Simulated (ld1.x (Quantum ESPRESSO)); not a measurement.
# A TM potential for Ba, from input to tests

Aim: build the potential from the settings below, then test how well it stands in for the atom: other configurations, scattering, ghost states and the plane-wave cutoff that it needs.

Method: ld1.x (Quantum ESPRESSO) 7.5, PBEsol, scalar-relativistic.

### Step 1. Starting point

The settings as typed:

| Property | Result |
| --- | --- |
| element | barium (Ba, Z = 56) |
| type | norm-conserving Troullier–Martins (Kleinman–Bylander form) |
| frozen core | [Xe] |
| valence charge | 2 |
| reference configuration | 5d0 6s2 6p0 |
| partial waves | 6s (bound): rc 3.50 bohr; 5d (bound, empty): rc 3.75 bohr; 6p (bound, empty): rc 4.20 bohr |
| local potential | the p channel |
| core correction | not asked for |

An earlier all-electron run gives the scale for the radii.

All-electron outer shells of the reference configuration (PBEsol, scalar-relativistic, ld1.x):

```json
{"shell": "5s", "level (eV)": "-33.70", "outermost node (bohr)": "0.80", "outermost maximum (bohr)": "1.47"}
{"shell": "5p", "level (eV)": "-18.74", "outermost node (bohr)": "0.86", "outermost maximum (bohr)": "1.67"}
{"shell": "6s", "level (eV)": "-3.25", "outermost node (bohr)": "1.97", "outermost maximum (bohr)": "4.16"}
{"shell": "5d", "level (eV)": "-2.03", "outermost node (bohr)": "1.00", "outermost maximum (bohr)": "2.49"}
{"shell": "6p", "level (eV)": "-1.23", "outermost node (bohr)": "2.36", "outermost maximum (bohr)": "5.40"}
```

### Step 2. The generation run

Input file Ba.in:

```
 &input
   title='Ba', zed=56., rel=1, dft='PBESOL', iswitch=3,
   config='[Xe] 5d0 6s2 6p0',
   nld=3, rlderiv=4.55, eminld=-2.0, emaxld=5.0, deld=0.02
 /
 &inputp
   pseudotype=2, tm=.true., lloc=1,
   nlcc=.false.,
   file_pseudopw='Ba.UPF', file_wfcaegen='ae.wfc', file_wfcncgen='nc.wfc', file_beta='beta', file_chi='chi'
 /
3
6S  1  0   2.00   0.00  3.50  3.50  0.0
5D  3  2   0.00   0.00  3.75  3.75  0.0
6P  2  1   0.00   0.00  4.20  4.20  0.0
 &test
   configts(1)='5d0 6s2 6p0'
 /
```

Run with:

```console
ld1.x < Ba.in > Ba.out
```

The output, Ba.out (without the banner and most projector matrices):

```text
     Program LD1 v.7.5
     --------------------------- All-electron run ----------------------------

     Ba
     scalar relativistic calculation

     atomic number is 56.00
     dft =PBESOL   lsd =0 sic =0 latt =0  beta=0.20 tr2=1.0E-14
     Exchange-correlation= PBESOL
                           (   1   4  10   8   0   0   0)
     mesh =1251 r(mesh) =  99.44933 a.u. xmin = -7.00 dx = 0.01250
     1 Ry =  13.60569312 eV, c = 137.03599908

     n l     nl                  e(Ry)          e(Ha)          e(eV)
     1 0     1S 1( 2.00)     -2737.2946     -1368.6473    -37242.7898
     2 0     2S 1( 2.00)      -432.6795      -216.3397     -5886.9044
     2 1     2P 1( 6.00)      -388.0417      -194.0208     -5279.5762
     3 0     3S 1( 2.00)       -91.3165       -45.6583     -1242.4245
     3 1     3P 1( 6.00)       -77.0084       -38.5042     -1047.7523
     4 0     4S 1( 2.00)       -17.9031        -8.9516      -243.5845
     4 1     4P 1( 6.00)       -13.2869        -6.6435      -180.7778
     3 2     3D 1(10.00)       -56.2159       -28.1079      -764.8561
     5 0     5S 1( 2.00)        -2.4771        -1.2386       -33.7033
     5 1     5P 1( 6.00)        -1.3775        -0.6887       -18.7413
     4 2     4D 1(10.00)        -6.5862        -3.2931       -89.6093
     5 2     5D 1( 0.00)        -0.1491        -0.0745        -2.0282
     6 0     6S 1( 2.00)        -0.2386        -0.1193        -3.2466
     6 1     6P 1( 0.00)        -0.0904        -0.0452        -1.2294

     final scf error:  1.0E-14 reached in  25 iterations

     Etot =  -16264.727133 Ry,   -8132.363567 Ha, -221292.886106 eV

     Ekin =   17169.493435 Ry,    8584.746717 Ha,  233602.858751 eV
     Encl =  -39362.846359 Ry,  -19681.423179 Ha, -535558.808002 eV
     Eh   =    6317.105718 Ry,    3158.552859 Ha,   85948.601827 eV
     Exc  =    -388.479928 Ry,    -194.239964 Ha,   -5285.538681 eV

     normalization and overlap integrals

     s(1S/1S) =  1.000000  <r> =   0.0256  <r2> =    0.0009  r(max) =   0.0164
     s(2S/2S) =  1.000000  <r> =   0.1098  <r2> =    0.0142  r(max) =   0.0930
     s(2P/2P) =  1.000000  <r> =   0.0962  <r2> =    0.0113  r(max) =   0.0742
     s(3S/3S) =  1.000000  <r> =   0.2921  <r2> =    0.0975  r(max) =   0.2657
     s(3P/3P) =  1.000000  <r> =   0.2901  <r2> =    0.0975  r(max) =   0.2591
     s(4S/4S) =  1.000000  <r> =   0.6741  <r2> =    0.5127  r(max) =   0.6217
     s(4P/4P) =  1.000000  <r> =   0.7158  <r2> =    0.5827  r(max) =   0.6535
     s(3D/3D) =  1.000000  <r> =   0.2667  <r2> =    0.0839  r(max) =   0.2148
     s(5S/5S) =  1.000000  <r> =   1.6374  <r2> =    3.0154  r(max) =   1.4728
     s(5P/5P) =  1.000000  <r> =   1.9200  <r2> =    4.1879  r(max) =   1.6689
     s(4D/4D) =  1.000000  <r> =   0.8007  <r2> =    0.7451  r(max) =   0.6957
     s(5D/5D) =  1.000000  <r> =   3.5499  <r2> =   15.4255  r(max) =   2.4897
     s(6S/6S) =  1.000000  <r> =   4.7654  <r2> =   25.6518  r(max) =   4.1564
     s(6P/6P) =  1.000000  <r> =   6.3770  <r2> =   46.3946  r(max) =   5.4040

     ------------------------ End of All-electron run ------------------------

     --------------------- Generating NC pseudopotential ---------------------

      Generating local pot.: lloc=1, matching radius rcloc =   4.2000

      Wfc   6S  rcut= 3.489  Using Troullier-Martins method

      Wfc   5D  rcut= 3.761  Using Troullier-Martins method

     ------------------- End of pseudopotential generation -------------------

     [... the all-electron block is printed once more ...]


     Computing logarithmic derivative in   4.56500
     Message from routine run_pseudo:
     Warning: convergence not achieved
     Computing logarithmic derivative in   4.56500
     Computing the partial wave expansion
     R is outside the sphere for l=    0 j= 0.00
       no projector for channel:   1
     R is outside the sphere for l=    2 j= 0.00

     ---------------------- Testing the pseudopotential ----------------------

     Ba
     scalar relativistic calculation

     atomic number is 56.00   valence charge is  2.00
     dft =PBESOL   lsd =0 sic =0 latt =0  beta=0.20 tr2=1.0E-14
     mesh =1251 r(mesh) =  99.44933 xmin = -7.00 dx = 0.01250

     n l     nl             e AE (Ry)        e PS (Ry)    De AE-PS (Ry)
     3 2     5D   1( 0.00)       -0.14907       -0.14907       -0.00000
     1 0     6S   1( 2.00)       -0.23862       -0.23862       -0.00000
     2 1     6P   1( 0.00)       -0.09036       -0.09036        0.00000

     eps = 3.2E-11  iter =201

     Etot =  -16264.727133 Ry,   -8132.363567 Ha, -221292.886106 eV
     Etotps =    -1.101834 Ry,      -0.550917 Ha,     -14.991217 eV

     Ekin =       0.244353 Ry,       0.122176 Ha,       3.324591 eV
     Encl =      -1.512685 Ry,      -0.756342 Ha,     -20.581124 eV
     Ehrt =       0.754795 Ry,       0.377398 Ha,      10.269512 eV
     Ecxc =      -0.438071 Ry,      -0.219035 Ha,      -5.960255 eV
     Epseu=      -0.150227 Ry,      -0.075113 Ha,      -2.043940 eV

     ---------------------- End of pseudopotential test ----------------------
```

It took 2.5 s on 1 thread of Neoverse-V2, shared host. This counts the later configuration tests of the new file too.

Partial waves on a coarse radial grid (AE all-electron, PS pseudo):

```csv
r (bohr),6s AE,6s PS,6p AE,6p PS
0.210,-0.1020,0.0142,-0.0727,0.0021
0.420,0.1048,0.0288,0.0682,0.0082
0.630,0.1164,0.0440,0.0982,0.0178
0.840,-0.0538,0.0602,0.0005,0.0303
1.050,-0.1944,0.0778,-0.1050,0.0449
1.260,-0.2444,0.0973,-0.1697,0.0605
1.470,-0.2164,0.1195,-0.1889,0.0764
1.680,-0.1392,0.1451,-0.1721,0.0923
1.890,-0.0385,0.1750,-0.1311,0.1081
2.100,0.0676,0.2102,-0.0763,0.1241
2.310,0.1678,0.2511,-0.0152,0.1411
2.520,0.2563,0.2971,0.0470,0.1600
2.730,0.3307,0.3463,0.1071,0.1819
2.940,0.3909,0.3949,0.1631,0.2073
3.150,0.4379,0.4383,0.2143,0.2366
3.360,0.4730,0.4730,0.2601,0.2692
3.570,0.4977,0.4977,0.3006,0.3032
3.780,0.5135,0.5135,0.3358,0.3362
3.990,0.5214,0.5214,0.3658,0.3658
4.200,0.5225,0.5225,0.3907,0.3907
4.410,0.5180,0.5180,0.4107,0.4107
4.620,0.5087,0.5087,0.4262,0.4262
4.830,0.4956,0.4956,0.4374,0.4374
5.040,0.4793,0.4793,0.4446,0.4446
5.250,0.4606,0.4606,0.4482,0.4482
5.460,0.4400,0.4400,0.4486,0.4486
```

### Step 3. Transferability test

Input file Ba.test.in:

```
 &input
   title='Ba', zed=56., rel=1, dft='PBESOL', iswitch=2,
   config='[Xe] 5d0 6s2 6p0'
 /
 &test
   file_pseudo='Ba.UPF', nconf=8,
   configts(1)='5d0 6s2 6p0',
   configts(2)='5d0 6s1 6p0',
   configts(3)='5d0 6s1.5 6p0',
   configts(4)='5d0 6s1 6p1',
   configts(5)='5d0.5 6s1.5 6p0',
   configts(6)='5d0 6s0 6p1',
   configts(7)='5d1 6s1 6p0',
   configts(8)='5d0 6s0 6p2'
 /
```

Run with:

```console
ld1.x < Ba.test.in > Ba.test.out
```

Ba.test.out, the pseudopotential blocks, each with the warnings that came before it:

```text
     Warning: convergence not achieved
     ---------------------- Testing the pseudopotential ----------------------

     Ba
     scalar relativistic calculation

     atomic number is 56.00   valence charge is  2.00
     dft =PBESOL   lsd =0 sic =0 latt =0  beta=0.20 tr2=1.0E-14
     mesh =1251 r(mesh) =  99.44933 xmin = -7.00 dx = 0.01250

     n l     nl             e AE (Ry)        e PS (Ry)    De AE-PS (Ry)
     3 2     5D   1( 0.00)       -0.14907       -0.14907       -0.00000
     1 0     6S   1( 2.00)       -0.23862       -0.23862       -0.00000
     2 1     6P   1( 0.00)       -0.09036       -0.09036        0.00000

     eps = 7.4E-12  iter =201

     Etot =  -16264.727133 Ry,   -8132.363567 Ha, -221292.886106 eV
     Etotps =    -1.101834 Ry,      -0.550917 Ha,     -14.991217 eV

     Ekin =       0.244353 Ry,       0.122176 Ha,       3.324591 eV
     Encl =      -1.512685 Ry,      -0.756342 Ha,     -20.581124 eV
     Ehrt =       0.754795 Ry,       0.377398 Ha,      10.269512 eV
     Ecxc =      -0.438071 Ry,      -0.219035 Ha,      -5.960255 eV
     Epseu=      -0.150227 Ry,      -0.075113 Ha,      -2.043940 eV

     ---------------------- End of pseudopotential test ----------------------

     BEWARE! Errors in PS-KS equations
     Warning: n=1, l=0 expected 0 nodes, found 1
     Warning: n=3, l=2 expected 0 nodes, found 1
     ---------------------- Testing the pseudopotential ----------------------

     Ba
     [...]
     n l     nl             e AE (Ry)        e PS (Ry)    De AE-PS (Ry)
     3 2     5D   1( 0.00)       -0.52036       -0.67647        0.15611  !
     1 0     6S   1( 1.00)       -0.55767       -0.55767        0.00000
     2 1     6P   1( 0.00)       -0.36494       -0.28378       -0.08116  !

     eps = 6.1E-32  iter =  3

     Etot =  -16264.331620 Ry,   -8132.165810 Ha, -221287.504874 eV
     Etotps =    -0.557673 Ry,      -0.278837 Ha,      -7.587533 eV
     dEtot_ae =       0.395513 Ry
     dEtot_ps =       0.544161 Ry,   Delta E=      -0.148647 Ry

     [...]
     ---------------------- End of pseudopotential test ----------------------

     Warning: convergence not achieved
     ---------------------- Testing the pseudopotential ----------------------

     Ba
     [...]
     n l     nl             e AE (Ry)        e PS (Ry)    De AE-PS (Ry)
     3 2     5D   1( 0.00)       -0.32696       -0.31968       -0.00728  !
     1 0     6S   1( 1.50)       -0.39427       -0.39563        0.00136
     2 1     6P   1( 0.00)       -0.22347       -0.22542        0.00195

     eps = 1.2E-10  iter =201

     Etot =  -16264.569351 Ry,   -8132.284676 Ha, -221290.739369 eV
     Etotps =    -0.943645 Ry,      -0.471823 Ha,     -12.838947 eV
     dEtot_ae =       0.157782 Ry
     dEtot_ps =       0.158189 Ry,   Delta E=      -0.000407 Ry

     [...]
     ---------------------- End of pseudopotential test ----------------------

     Warning: convergence not achieved
     ---------------------- Testing the pseudopotential ----------------------

     Ba
     [...]
     n l     nl             e AE (Ry)        e PS (Ry)    De AE-PS (Ry)
     3 2     5D   1( 0.00)       -0.20863       -0.20030       -0.00833  !
     1 0     6S   1( 1.00)       -0.28066       -0.27956       -0.00111
     2 1     6P   1( 1.00)       -0.12754       -0.12740       -0.00014

     eps = 2.1E-10  iter =201

     Etot =  -16264.576476 Ry,   -8132.288238 Ha, -221290.836304 eV
     Etotps =    -0.951494 Ry,      -0.475747 Ha,     -12.945732 eV
     dEtot_ae =       0.150658 Ry
     dEtot_ps =       0.150340 Ry,   Delta E=       0.000317 Ry

     [...]
     ---------------------- End of pseudopotential test ----------------------

     Warning: convergence not achieved
     ---------------------- Testing the pseudopotential ----------------------

     Ba
     [...]
     n l     nl             e AE (Ry)        e PS (Ry)    De AE-PS (Ry)
     3 2     5D   1( 0.50)       -0.12201       -0.13538        0.01337  !
     1 0     6S   1( 1.50)       -0.22111       -0.22101       -0.00010
     2 1     6P   1( 0.00)       -0.08073       -0.07976       -0.00097

     eps = 6.6E-11  iter =201

     Etot =  -16264.679953 Ry,   -8132.339976 Ha, -221292.244184 eV
     Etotps =    -1.059362 Ry,      -0.529681 Ha,     -14.413358 eV
     dEtot_ae =       0.047180 Ry
     dEtot_ps =       0.042472 Ry,   Delta E=       0.004709 Ry

     [...]
     ---------------------- End of pseudopotential test ----------------------

     ---------------------- Testing the pseudopotential ----------------------

     Ba
     [...]
     n l     nl             e AE (Ry)        e PS (Ry)    De AE-PS (Ry)
     3 2     5D   1( 0.00)       -0.57626       -0.54006       -0.03620  !
     1 0     6S   1( 0.00)       -0.59720       -0.61500        0.01780  !
     2 1     6P   1( 1.00)       -0.40792       -0.40310       -0.00481

     eps = 1.9E-15  iter = 12

     Etot =  -16264.140774 Ry,   -8132.070387 Ha, -221284.908281 eV
     Etotps =    -0.521577 Ry,      -0.260789 Ha,      -7.096423 eV
     dEtot_ae =       0.586359 Ry
     dEtot_ps =       0.580257 Ry,   Delta E=       0.006103 Ry

     [...]
     ---------------------- End of pseudopotential test ----------------------

     Warning: convergence not achieved
     ---------------------- Testing the pseudopotential ----------------------

     Ba
     [...]
     n l     nl             e AE (Ry)        e PS (Ry)    De AE-PS (Ry)
     3 2     5D   1( 1.00)       -0.09983       -0.11146        0.01163  !
     1 0     6S   1( 1.00)       -0.20616       -0.20207       -0.00408
     2 1     6P   1( 0.00)       -0.07300       -0.06922       -0.00378

     eps = 3.7E-11  iter =201

     Etot =  -16264.628568 Ry,   -8132.314284 Ha, -221291.545056 eV
     Etotps =    -1.015316 Ry,      -0.507658 Ha,     -13.814083 eV
     dEtot_ae =       0.098565 Ry
     dEtot_ps =       0.086518 Ry,   Delta E=       0.012048 Ry

     [...]
     ---------------------- End of pseudopotential test ----------------------

     ---------------------- Testing the pseudopotential ----------------------

     Ba
     [...]
     n l     nl             e AE (Ry)        e PS (Ry)    De AE-PS (Ry)
     3 2     5D   1( 0.00)       -0.26248       -0.24262       -0.01986  !
     1 0     6S   1( 0.00)       -0.31543       -0.30861       -0.00682  !
     2 1     6P   1( 2.00)       -0.15675       -0.15488       -0.00188

     eps = 2.0E-15  iter = 12

     Etot =  -16264.420675 Ry,   -8132.210338 Ha, -221288.716527 eV
     Etotps =    -0.798168 Ry,      -0.399084 Ha,     -10.859626 eV
     dEtot_ae =       0.306458 Ry
     dEtot_ps =       0.303666 Ry,   Delta E=       0.002792 Ry

     [...]
     ---------------------- End of pseudopotential test ----------------------
```

1 test gave no usable energy difference (5d0 6s1 6p0).

Excitation and ionisation energies from 5d0 6s2 6p0, with the error of the potential. A star marks tests that logged a warning.

```tsv
valence configuration	charge	ΔE all-electron (eV)	error AE − PS (meV)
5d0 6s1.5 6p0 *	+0.5	2.147	-5.5
5d0 6s1 6p1 *	0	2.050	+4.3
5d0.5 6s1.5 6p0 *	0	0.642	+64
5d0 6s0 6p1	+1	7.978	+83
5d1 6s1 6p0 *	0	1.341	+164
5d0 6s0 6p2	0	4.170	+38
```

### Step 4. Does it scatter like the atom?

Taken from the files of the generation run. The phase is arctan(r·u′/u) with u = r·R, unwrapped, with energies in Ry. A pole is an energy at which the radial function vanishes at the test radius. The pseudo phase is shifted by a multiple of π to meet the all-electron one at the reference energy. Levels narrower than the energy grid can be missing from the poles. The last column is the largest difference on the grid between −1 and +1 Ry.

```tsv
channel	radius (bohr)	reference (Ry)	poles AE	poles PS	window around the reference with phases within 0.05 rad (Ry)	largest difference near zero (rad)
s	4.57	-0.24	0.43, 3.43	-0.39, 0.60, 3.56	-0.3 to 0.6	3.115
p	4.57	-0.09	-1.36, 1.00, 4.17	0.68, 2.26	-1.3 to 0.1	0.162
d	4.57	-0.15	0.05, 2.12	0.07, 3.05	below 0.3	0.882
```

Phases (rad) along the scan:

```csv
E (Ry),s AE,s PS,d AE,d PS
-2.00,1.396,4.534,1.411,1.412
-1.52,1.359,4.496,1.385,1.387
-1.04,1.286,4.414,1.339,1.343
-0.56,1.016,4.076,1.210,1.220
-0.08,-1.123,-1.095,-1.302,-1.297
0.40,-1.558,-1.516,-1.834,-1.768
0.88,-1.698,-1.627,-2.972,-2.091
1.36,-1.920,-1.719,-4.478,-3.794
1.84,-3.704,-1.908,-4.660,-4.476
2.32,-4.510,-3.583,-4.745,-4.619
2.80,-4.638,-4.526,-4.828,-4.686
3.28,-4.698,-4.666,-5.022,-4.735
3.76,-4.743,-4.745,-7.005,-4.784
4.24,-4.791,-4.851,-7.676,-4.863
4.72,-4.871,-5.519,-7.781,-5.168
```

### Step 5. Cutoff and ghost test in a Bessel basis

This step uses the generator's waves and projectors in a separate script. Basis: spherical Bessel functions vanishing at 20 bohr, q² up to the cutoff; potential fixed at the reference.

All-electron valence levels (Ry): 6s -0.2386, 5d -0.1491, 6p -0.0904. The lowest levels of each channel (Ry) by cutoff; the last column sums, over occupied levels, occupation times the distance from the level at 400 Ry. A positive value at high cutoff is not a bound level.

```csv
cutoff (Ry),s #1,s #2,d #1,p #1,f #1,Σ f·Δε (mRy)
6,-0.3944,-0.2380,-0.1202,-0.0901,0.0856,1.2
8,-0.4001,-0.2383,-0.1452,-0.0902,0.0856,0.6
10,-0.4003,-0.2384,-0.1485,-0.0902,0.0855,0.4
12,-0.4013,-0.2385,-0.1490,-0.0903,0.0855,0.1
400,-0.4027,-0.2386,-0.1491,-0.0903,0.0855,0.0
```

The sum stays within 10 mRy from 6 Ry or less and within 1 mRy from 8 Ry. The sum leaves out empty levels, which can need more. Ghost test: ghost state, bound below the all-electron valence or empty levels of the same l: s at -5.5 eV.

### Step 6. Summary of results

| quantity | value |
| --- | --- |
| cutoffs for 10 and 1 mRy, occupied levels | 6 Ry or less and 8 Ry |
| bound ghosts | s at -5.48 eV |
| largest test error (AE − PS) | +164 meV, for 5d1 6s1 6p0 (one of 6 tests with a warning) (1 test unsolved) |
| largest phase difference near zero energy, channels read | 3.115 rad |

What this shows: It has a bound ghost (s), a state that the atom doesn't have, and that rules the file out. By total energies transferability is poor: the largest error is 164 meV on 1.3 eV, for 5d1 6s1 6p0. Of the tests 1 gave no usable energy difference, which is a warning in itself. It counts as soft on the atom at that tolerance, with 6 Ry or less needed at the looser tolerance. That counts occupied waves only; other projectors can need more. Near zero energy the largest phase difference among the channels read is 3.12 rad, in the s channel. A step near π is an extra or missing state, not a misfit of shape. The pseudo curves have a pole with no partner nearby in the atom's: s at -0.39 Ry. These are tests on the free atom; a crystal test is still owed.
